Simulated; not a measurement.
# Ca2Be5O: from a guess to a relaxed structure, part 3 of 3

Aim: relax a trial structure of Ca2Be5O and see where it ends.

DFT PBE, scalar-relativistic, plane waves, PAW. Earlier steps stand in the parts before.

### 7 Variant: occupations.method cold, occupations.width 0.001, accuracy high, ecutwfc left out

input.yaml reads:

```yaml
crystal:
  lattice:
    - [6.7999735221, 0.0, 0.0]
    - [-3.3999867611, 5.8889498152, 0.0]
    - [0.0, 0.0, 5.3655099962]
  atoms:
    - { symbol: Ca, position: [0.3333333333, 0.6666666667, 0.5] }
    - { symbol: Ca, position: [0.6666666667, 0.3333333333, 0.5] }
    - { symbol: Be, position: [0.3333333333, 0.6666666667, 0.0] }
    - { symbol: Be, position: [0.6666666667, 0.3333333333, 0.0] }
    - { symbol: Be, position: [0.5, 0.0, 0.0] }
    - { symbol: Be, position: [0.0, 0.5, 0.0] }
    - { symbol: Be, position: [0.5, 0.5, 0.0] }
    - { symbol: O, position: [0.0, 0.0, 0.5], spin: 1.3 }
kpoints:
  mp_grid: { grid: [6, 6, 8] }
hamiltonian:
  xc: pbe
scf:
  occupations: { method: cold, width: 0.001 }
output:
  forces: true
  eigenvalues: true
  stress: true
magnetization:
  spin_polarized: true
accuracy: high
```

Started as:

```sh
dft run input.yaml --threads 1 --pin off --max-ram 2048MiB --backend cpu --events-out ev --progress --plain --runs-dir out
```

Output:

```text
Warning: RAYON_NUM_THREADS=1 ignored (pool sized by the plan → 1); use --threads N
Engine: dft, aarch64-unknown-linux-gnu
Pseudopotentials: kind: paw
Pseudopotential: Ca, paw, valence charge 10, recommended cutoff 420 eV (normal), Ca.paw
Pseudopotential: Be, paw, valence charge 2, recommended cutoff 420 eV (normal), Be.paw
Pseudopotential: O, paw, valence charge 6, recommended cutoff 420 eV (normal), O.paw
Functional definition: PBE
  parameter kappa = 0.804
  parameter beta = 0.06672455060314922
  exchange = pbe_x(kappa = kappa, mu = beta*pi^2/3)
  correlation = pbe_c(beta = beta)
Crystal: 8 atoms, lattice volume = 214.860 Å³
Basis set: ecut = 420 eV, 4217 PW (Γ), exchange–correlation on 108×108×90 points (8 copies of the dense FFT grid, shifted against one another)
Bands: 27, of which v1, the nominal top of the filled ones, is band 18 counted from 1 (17 counted from 0)
Symmetry: 24 space group operations
Space group: P6/mmm (ITA 191), of the structure as read, at distance tolerance 6.0e-5 Å
Magnetic group: BNS 191.233 (UNI 1463), of the structure as read, at distance tolerance 6.0e-5 Å
k-points: 35 of 288
Non-local potential: Ca, projectors of the file, l = 0: 3, l = 1: 2, l = 2: 2
Non-local potential: Be, projectors of the file, l = 0: 2, l = 1: 2, l = 2: 1
Non-local potential: O, projectors of the file, l = 0: 2, l = 1: 2, l = 2: 1
PAW form: soft (Blöchl's): semilocal exchange-correlation on the pseudo side does not see the compensation charge
PAW one-centre angular grid: Ca, 110 points (default); XC on 64 Gauss nodes
PAW one-centre angular grid: Be, 110 points (default); XC on 64 Gauss nodes
PAW one-centre angular grid: O, 110 points (default); XC on 64 Gauss nodes
Starting moments: Σ|m| = 1.3 μB on 1 of 8 sites
Initial wavefunctions: pseudopotential atomic-orbital guess
Functional: x = pbe(κ = 0.804, μ = 0.2195149727645171), c = pbe(β = 0.06672455060314922)
SCF iter   1: F=—  HF=-4687.156579 eV  |F-HF|=—  |Δ(HF+E_count)|=         —  Δρ=1.33e-1 (↑1.33e-1 ↓8.14e-2)  dr2=2.27e2  dr2_m=1.47e0  M=-0.004 μB ∫|m|=0.039 μB  β_m=0.30  ethr=3.10e-3  ⟨swp⟩=12.2  Hψ=14125  notcnv=0  defer=1
preconditioner: auto → Resta (q_TF=auto, 2.026 Å⁻¹)  ε∞=5.5  [insulator: Δε(μ)=0.006 eV  Ē_g=5.327 eV  σ=0.001 eV  W_gap=0.73  n_scr=26 (ndim 8)  ℏωp=11.3 eV  f_vac=0.028  D(μ)=15.83/eV (n_scr^D=150)  ε∞_Penn≈5.5]
spin=Collinear: Resta preconditioning applied to the charge; magnetization (m = ρ↑ − ρ↓) channel mixes plain (no charge-response kernel on spin).
SCF iter   2: F=—  HF=-4661.122256 eV  |F-HF|=—  |Δ(HF+E_count)|=    2.60e1  S|Δr|=    0.00e0  Δρ=8.13e-2 (↑4.91e-2 ↓8.13e-2)  dr2=4.02e1  dr2_m=5.80e-1  M=0.029 μB ∫|m|=0.162 μB  β_m=0.30  ethr=3.10e-3  ⟨swp⟩=6.0  Hψ=9567  notcnv=0  defer=263
preconditioner: auto → Kerker (q_TF=auto, 2.026 Å⁻¹)  [metal: Δε(μ)=0.001 eV  Ē_g=5.052 eV  σ=0.001 eV  W_gap=0.31  n_scr=26 (ndim 8)  ℏωp=10.7 eV  f_vac=0.013  D(μ)=20.88/eV (n_scr^D=276)]
spin=Collinear: Kerker preconditioning applied to the charge; magnetization (m = ρ↑ − ρ↓) channel mixes plain (no charge-response kernel on spin).
SCF iter   3: F=—  HF=-4654.105120 eV  |F-HF|=—  |Δ(HF+E_count)|=    7.02e0  S|Δr|=    0.00e0  Δρ=2.86e-2 (↑2.29e-2 ↓2.86e-2)  dr2=4.05e0  dr2_m=9.08e-1  M=1.667 μB ∫|m|=1.709 μB  β_m=1.00  ethr=3.10e-3  ⟨swp⟩=3.5  Hψ=3896  notcnv=0  defer=285
SCF iter   4: F=—  HF=-4653.500463 eV  |F-HF|=—  |Δ(HF+E_count)|=   6.05e-1  S|Δr|=    0.00e0  Δρ=7.77e-3 (↑5.45e-3 ↓7.77e-3)  dr2=8.64e-1  dr2_m=9.63e-3  M=1.618 μB ∫|m|=1.753 μB  β_m=0.30  ethr=3.10e-3  ⟨swp⟩=2.5  Hψ=3610  notcnv=0  defer=251
SCF iter   5: F=—  HF=-4653.449199 eV  |F-HF|=—  |Δ(HF+E_count)|=   5.13e-2  S|Δr|=    0.00e0  Δρ=9.70e-3 (↑4.04e-3 ↓9.70e-3)  dr2=2.98e-1  dr2_m=6.88e-2  M=1.339 μB ∫|m|=1.511 μB  β_m=0.30  ethr=2.40e-3  ⟨swp⟩=2.5  Hψ=3220  notcnv=0  defer=255
Mixer restart at iter 5: flushing history
spin-set hold released at iteration 5 (site moments contracting): the magnetisation degrees of freedom join the quasi-Newton model from the next iteration; the mixer history was flushed
SCF iter   6: F=—  HF=-4653.501416 eV  |F-HF|=—  |Δ(HF+E_count)|=   5.22e-2  S|Δr|=    0.00e0  Δρ=4.23e-3 (↑4.23e-3 ↓3.78e-3)  dr2=1.67e-1  dr2_m=6.29e-3  M=1.556 μB ∫|m|=1.715 μB  β_m=0.33  ethr=8.28e-4  ⟨swp⟩=2.3  Hψ=2104  notcnv=0  defer=255
SCF iter   7: F=—  HF=-4653.532111 eV  |F-HF|=—  |Δ(HF+E_count)|=   3.07e-2  S|Δr|=    0.00e0  Δρ=5.38e-3 (↑2.20e-3 ↓5.38e-3)  dr2=1.13e-1  dr2_m=1.89e-2  M=1.431 μB ∫|m|=1.590 μB  β_m=0.16  ethr=4.64e-4  ⟨swp⟩=2.0  Hψ=2484  notcnv=0  defer=257
SCF iter   8: F=—  HF=-4653.553880 eV  |F-HF|=—  |Δ(HF+E_count)|=   2.18e-2  S|Δr|=    0.00e0  Δρ=1.82e-3 (↑1.72e-3 ↓1.82e-3)  dr2=4.97e-2  dr2_m=2.26e-3  M=1.535 μB ∫|m|=1.689 μB  β_m=0.48  ethr=3.13e-4  ⟨swp⟩=1.7  Hψ=2043  notcnv=0  defer=256
SCF iter   9: F=—  HF=-4653.574769 eV  |F-HF|=—  |Δ(HF+E_count)|=   2.09e-2  S|Δr|=    0.00e0  Δρ=4.66e-4 (↑4.49e-4 ↓4.66e-4)  dr2=6.22e-3  dr2_m=1.19e-4  M=1.597 μB ∫|m|=1.743 μB  β_m=0.52  ethr=1.38e-4  ⟨swp⟩=2.3  Hψ=2651  notcnv=0  defer=256
SCF iter  10: F=—  HF=-4653.578502 eV  |F-HF|=—  |Δ(HF+E_count)|=   3.73e-3  S|Δr|=    0.00e0  Δρ=5.40e-4 (↑4.20e-4 ↓5.40e-4)  dr2=1.14e-3  dr2_m=3.39e-4  M=1.596 μB ∫|m|=1.740 μB  β_m=0.76  ethr=1.73e-5  ⟨swp⟩=2.6  Hψ=2972  notcnv=0  defer=252
SCF iter  11: F=—  HF=-4653.581041 eV  |F-HF|=—  |Δ(HF+E_count)|=   2.54e-3  S|Δr|=    0.00e0  Δρ=8.23e-4 (↑2.81e-4 ↓8.23e-4)  dr2=3.06e-3  dr2_m=4.15e-4  M=1.540 μB ∫|m|=1.684 μB  β_m=0.88  ethr=3.18e-6  ⟨swp⟩=3.1  Hψ=2869  notcnv=0  defer=252  recentre
SCF iter  12: F=—  HF=-4653.581434 eV  |F-HF|=—  |Δ(HF+E_count)|=   3.93e-4  S|Δr|=    0.00e0  Δρ=8.82e-5 (↑8.82e-5 ↓8.49e-5)  dr2=5.94e-5  dr2_m=8.14e-6  M=1.540 μB ∫|m|=1.678 μB  β_m=0.92  ethr=3.18e-6  ⟨swp⟩=2.6  Hψ=2771  notcnv=0  defer=251
SCF iter  13: F=—  HF=-4653.581517 eV  |F-HF|=—  |Δ(HF+E_count)|=   8.25e-5  S|Δr|=    0.00e0  Δρ=5.85e-4 (↑2.09e-4 ↓5.85e-4)  dr2=1.35e-3  dr2_m=2.13e-4  M=1.585 μB ∫|m|=1.719 μB  β_m=0.92  ethr=1.65e-7  ⟨swp⟩=3.0  Hψ=2843  notcnv=0  defer=251
SCF iter  14: F=—  HF=-4653.581541 eV  |F-HF|=—  |Δ(HF+E_count)|=   2.43e-5  S|Δr|=    0.00e0  Δρ=4.10e-4 (↑1.55e-4 ↓4.10e-4)  dr2=8.06e-4  dr2_m=1.00e-4  M=1.554 μB ∫|m|=1.695 μB  β_m=0.77  ethr=1.65e-7  ⟨swp⟩=3.6  Hψ=3305  notcnv=0  defer=251
SCF iter  15: F=—  HF=-4653.581538 eV  |F-HF|=—  |Δ(HF+E_count)|=   2.98e-6  S|Δr|=    0.00e0  Δρ=4.04e-5 (↑2.01e-5 ↓4.04e-5)  dr2=1.14e-5  dr2_m=1.04e-6  M=1.576 μB ∫|m|=1.713 μB  β_m=0.88  ethr=1.65e-7  ⟨swp⟩=2.2  Hψ=2492  notcnv=0  defer=250
SCF iter  16: F=—  HF=-4653.581539 eV  |F-HF|=—  |Δ(HF+E_count)|=   1.18e-6  S|Δr|=    0.00e0  Δρ=1.44e-5 (↑6.40e-6 ↓1.44e-5)  dr2=1.34e-6  dr2_m=1.06e-7  M=1.579 μB ∫|m|=1.716 μB  β_m=0.94  ethr=3.17e-8  ⟨swp⟩=2.1  Hψ=2133  notcnv=0  defer=250
SCF iter  17: F=—  HF=-4653.581539 eV  |F-HF|=—  |Δ(HF+E_count)|=   2.11e-7  S|Δr|=    0.00e0  Δρ=3.32e-5 (↑1.09e-5 ↓3.32e-5)  dr2=5.09e-6  dr2_m=5.85e-7  M=1.583 μB ∫|m|=1.720 μB  β_m=0.94  ethr=3.72e-9  ⟨swp⟩=2.0  Hψ=2179  notcnv=0  defer=250
SCF iter  18: F=—  HF=-4653.581539 eV  |F-HF|=—  |Δ(HF+E_count)|=   7.45e-8  S|Δr|=    0.00e0  Δρ=3.87e-6 (↑1.25e-6 ↓3.87e-6)  dr2=7.86e-8  dr2_m=6.78e-9  M=1.582 μB ∫|m|=1.719 μB  β_m=0.61  ethr=2.78e-10  ⟨swp⟩=12.9  Hψ=10199  notcnv=0
iter 19 met the thresholds in force, and the SCF goes on for the forces or the stress (scf.convergence.dr2_threshold)
SCF iter  19: F=-4653.581539 eV  HF=-4653.581539 eV  |F-HF|=1.55e-9  |Δ(HF+E_count)|=  5.22e-10  S|Δr|=    0.00e0  Δρ=7.73e-7 (↑3.10e-7 ↓7.73e-7)  dr2=2.40e-9  dr2_m=3.87e-10  M=1.581 μB ∫|m|=1.719 μB  β_m=0.81  ethr=2.18e-10  ⟨swp⟩=2.0  Hψ=3379  notcnv=0
SCF iter  20: F=—  HF=-4653.581539 eV  |F-HF|=—  |Δ(HF+E_count)|=  2.46e-10  S|Δr|=    0.00e0  Δρ=3.06e-7 (↑1.17e-7 ↓3.06e-7)  dr2=4.25e-10  dr2_m=5.03e-11  M=1.581 μB ∫|m|=1.718 μB  β_m=0.90  ethr=6.68e-12  ⟨swp⟩=2.0  Hψ=1931  notcnv=0
SCF iter  21: F=—  HF=-4653.581539 eV  |F-HF|=—  |Δ(HF+E_count)|=  8.28e-11  S|Δr|=    0.00e0  Δρ=1.36e-7 (↑5.35e-8 ↓1.36e-7)  dr2=9.04e-11  dr2_m=1.08e-11  M=1.581 μB ∫|m|=1.718 μB  β_m=0.95  ethr=1.18e-12  ⟨swp⟩=2.0  Hψ=2060  notcnv=0
SCF iter  22: F=-4653.581539 eV  HF=-4653.581539 eV  |F-HF|=4.55e-12  |Δ(HF+E_count)|=  5.46e-12  S|Δr|=    0.00e0  Δρ=3.58e-8 (↑1.30e-8 ↓3.58e-8)  dr2=6.41e-12  dr2_m=6.11e-13  M=1.581 μB ∫|m|=1.718 μB  ethr=1.00e-12  ⟨swp⟩=3.2  Hψ=4105  notcnv=0
SCF 1 converged in 22 iterations: F = -4653.581539 eV  dr2 = 6.41e-12
this state was not tested for a lower state beside it, because cold or Methfessel-Paxton smearing, or corrected tetrahedra, fill the levels in a way that the test cannot read (fill_not_monotonic; see scf.lower_state_search)
SCF converged after 22 iterations
Magnetization: 1.5811 μB (18.7906 up, 17.2094 down)
Absolute magnetization: 1.7200 μB (∫|ρ↑−ρ↓|, with the PAW one-centre terms)
Spin contamination: 0.0351 ħ² per cell (⟨S²⟩ above its minimum at these occupations)
Per-site moments (μB) at R_I (Å): [(0.0007284556031109554, 1.10663643671625), (0.0007284556031108362, 1.10663643671625), (0.03513127929724281, 0.8097305995900098), (0.03513127929724275, 0.8097305995900099), (0.022159065092942496, 0.8097305995900098), (0.022159065092942427, 0.8097305995900098), (0.022159065092942482, 0.8097305995900099), (1.2176115049885616, 1.6194611991800196)]
Free energy (F): -4653.581539 eV
Harris-Foulkes:  -4653.581539 eV  (|F-HF|=4.55e-12)
Internal energy: -4653.581529 eV  (E = F + TS)
E sigma→0 (E₀):  -4653.581536 eV
Entropy (-TS):   -0.000011 eV (-0.001 meV/atom)
Fermi energy:    1.291480 eV
--- Per-component energies (eV) ---
  E_band       = -455.453717
  E_kinetic    = 804.496775
  E_local      = -2575.933445  (includes V_loc(G=0)·N_el)
  E_nonlocal   = 205.217974
  E_hartree    = 901.353152
  E_xc         = -432.447516
  E_vxc        = -520.680728  (∫ρ·V_xc dr)
  E_paw        = -2172.053563  (= ΣΔE_a)
  E_vpaw       = -171.262805  (= ΣTr[D̂ρ^β])
  E_aug_tail   = 0.002248  (compensation charges beyond the density's cutoff)
  E_ewald      = -1384.217153
  E_smearing   = -0.000011  (= −TS)
  E_closure    = 0.000000  (closes the sum)
  Σ components = -4653.581539   (vs F -4653.581539, Δ=0.00e0)
--- Forces (eV/Å), atoms counted from 1 ---
  atom   1  Ca     0.00000000     0.00000000     0.00000000
  atom   2  Ca    -0.00000000    -0.00000000     0.00000000
  atom   3  Be    -0.00000000     0.00000000     0.00000000
  atom   4  Be     0.00000000    -0.00000000     0.00000000
  atom   5  Be    -0.00000000    -0.00000000     0.00000000
  atom   6  Be     0.00000000     0.00000000     0.00000000
  atom   7  Be     0.00000000    -0.00000000     0.00000000
  atom   8  O      0.00000000     0.00000000     0.00000000
  max |Σ_I F_I| component: 5.78e-18 eV/Å
--- Stress (GPa, compression-positive) ---
        0.007322      -0.000000       0.000000
       -0.000000       0.007322       0.000000
        0.000000       0.000000      -0.041302
  P = ⅓ Tr σ = -0.0089 GPa (-0.089 kbar)
--- Band table (eV; the first three rows and the last of 70) ---
  k-point 0 ↑: bands = ["-40.3522", "-40.3460", "-21.4083", "-21.4083", "-21.3631", "-21.3631", "-21.2488", "-21.2376", "-15.1873", "-3.8398", "-2.0389", "-1.3622", "-0.6128", "-0.6128", "-0.2164", "-0.2164", "0.8459", "1.1040", "1.1040", "2.3277", "2.4715", "2.4715", "3.7704", "4.1433", "4.1433", "4.2136", "4.2136"]
  k-point 1 ↑: bands = ["-40.3522", "-40.3460", "-21.4082", "-21.4082", "-21.3631", "-21.3631", "-21.2488", "-21.2376", "-15.1872", "-3.7801", "-1.9761", "-1.3653", "-0.6227", "-0.6227", "-0.2047", "-0.2047", "0.5097", "1.0562", "1.0562", "2.4276", "2.4276", "2.5091", "3.3508", "4.1627", "4.1627", "4.2671", "4.2671"]
  k-point 2 ↑: bands = ["-40.3522", "-40.3461", "-21.4081", "-21.4081", "-21.3630", "-21.3630", "-21.2490", "-21.2378", "-15.1869", "-3.6184", "-1.8079", "-1.3701", "-0.6466", "-0.6466", "-0.1741", "-0.1741", "-0.1209", "0.9443", "0.9443", "2.3395", "2.3395", "2.5883", "2.7591", "4.1741", "4.1741", "4.5796", "4.5796"]
  k-point 34 ↓: bands = ["-40.3494", "-40.3494", "-21.4150", "-21.3881", "-21.3881", "-21.3611", "-21.2412", "-21.2412", "-13.1108", "-2.5788", "-2.5788", "-0.9990", "-0.1926", "-0.1926", "0.6340", "0.6340", "1.1024", "1.1024", "1.8313", "2.0112", "2.2107", "3.2629", "3.2629", "3.7367", "4.2901", "4.8363", "4.8363"]
```

Wall time 38 s (1 thread of Arm Neoverse V2, shared host); peak memory 0.66 GiB.

| run | ending | energy change | pressure (GPa) | gap (eV) | abs. moment (μB) | force (eV/Å) | cycles | time |
| --- | --- | --- | --- | --- | --- | --- | --- | --- |
| step 6 | converged | 0 | 0.0 | 0.00 | 1.57 | 0.00 | - | 95 s |
| variant | converged | +0.1 meV/atom (σ→0) | 0.0 | 0.00 | 1.72 | 0.00 | 22 | 38 s |

Changing the smearing and accuracy level moves the energy by +0.1 meV/atom (σ→0 values), and the absolute moment goes from 1.57 to 1.72 μB.

### 8 Summary of results

What follows sums up all 3 parts. Changes of volume or cell count from the first structure of part 1.

| quantity | value |
| --- | --- |
| symmetry at the end (tolerance 0.05 Å) | space group P6/mmm (No. 191) |
| conventional cell | a = 6.800 Å, b = 6.800 Å, c = 5.366 Å, α = 90.00°, β = 90.00°, γ = 120.00° |
| volume | 26.86 Å³/atom |
| energy over the elements (uncorrected; H, N, O, F and Cl as molecules) | +1.12 eV/atom |
| gap on the mesh | none (metal) |
| total moment | 1.41 μB/cell |

What this shows: The space group P6/mmm (No. 191) is kept, and the volume per atom grows by 273.5 % from the first guess. With a positive formation energy it can't be a ground state. No finished test with a distortion of lower symmetry is shown, so the end may be a saddle point. Other magnetic orders were not searched.
